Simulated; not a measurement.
# LaLuO3: the cost of one run

Computed with an electronic-structure code (DFT PBE, scalar-relativistic, plane waves, PAW, unless a step's input says otherwise).

### Step 1. The structure to begin with

It takes space group Pm-3m (No. 221, cubic). The conventional cell has a = 4.536 Å, b = 4.536 Å, c = 4.536 Å, α = 90.00°, β = 90.00°, γ = 90.00°. Around La (site symmetry m-3m) lie 12 O at 3.21 Å. Lu (site symmetry m-3m) is surrounded by 6 O at 2.27 Å. Around O (site symmetry 4/mmm) lie 2 Lu at 2.27 Å and 4 La at 3.21 Å.

Coordinates:

```
La Lu O
1.0
     4.53599    0.00000    0.00000
     0.00000    4.53599    0.00000
     0.00000    0.00000    4.53599
La Lu O
1 1 3
Direct
  0.50000 0.50000 0.50000
  0.00000 0.00000 0.00000
  0.50000 0.00000 0.00000
  0.00000 0.50000 0.00000
  0.00000 0.00000 0.50000
```

The cell is invented: random cell by space group and Wyckoff sites (Pm-3m, No. 221). The dimensions are guesses.

### Step 2. The guess as it stands, on a coarse mesh

The input, input.yaml:

```yaml
crystal:
  lattice:
    - [4.53598943, 0.0, 0.0]
    - [0.0, 4.53598943, 0.0]
    - [0.0, 0.0, 4.53598943]
  atoms:
    - { symbol: La, position: [0.5, 0.5, 0.5] }
    - { symbol: Lu, position: [0.0, 0.0, 0.0] }
    - { symbol: O, position: [0.5, 0.0, 0.0] }
    - { symbol: O, position: [0.0, 0.5, 0.0] }
    - { symbol: O, position: [0.0, 0.0, 0.5] }
basis:
  ecutwfc: 420
kpoints:
  mp_grid: { grid: [4, 4, 4] }
hamiltonian:
  xc: pbe
scf:
  occupations: { method: gaussian, width: 0.1 }
  lower_state_search: "off"
output:
  forces: true
  stress: true
  eigenvalues: true
```

Run with:

```console
$ dft run input.yaml --threads 1 --pin off --max-ram 2560MiB --backend cpu --events-out ev --progress --plain --runs-dir out
```

What time and memory should one allow on 1 thread of Intel Xeon at 2.70GHz, shared host?

About 3.4 s, with a peak of 0.4 GiB.
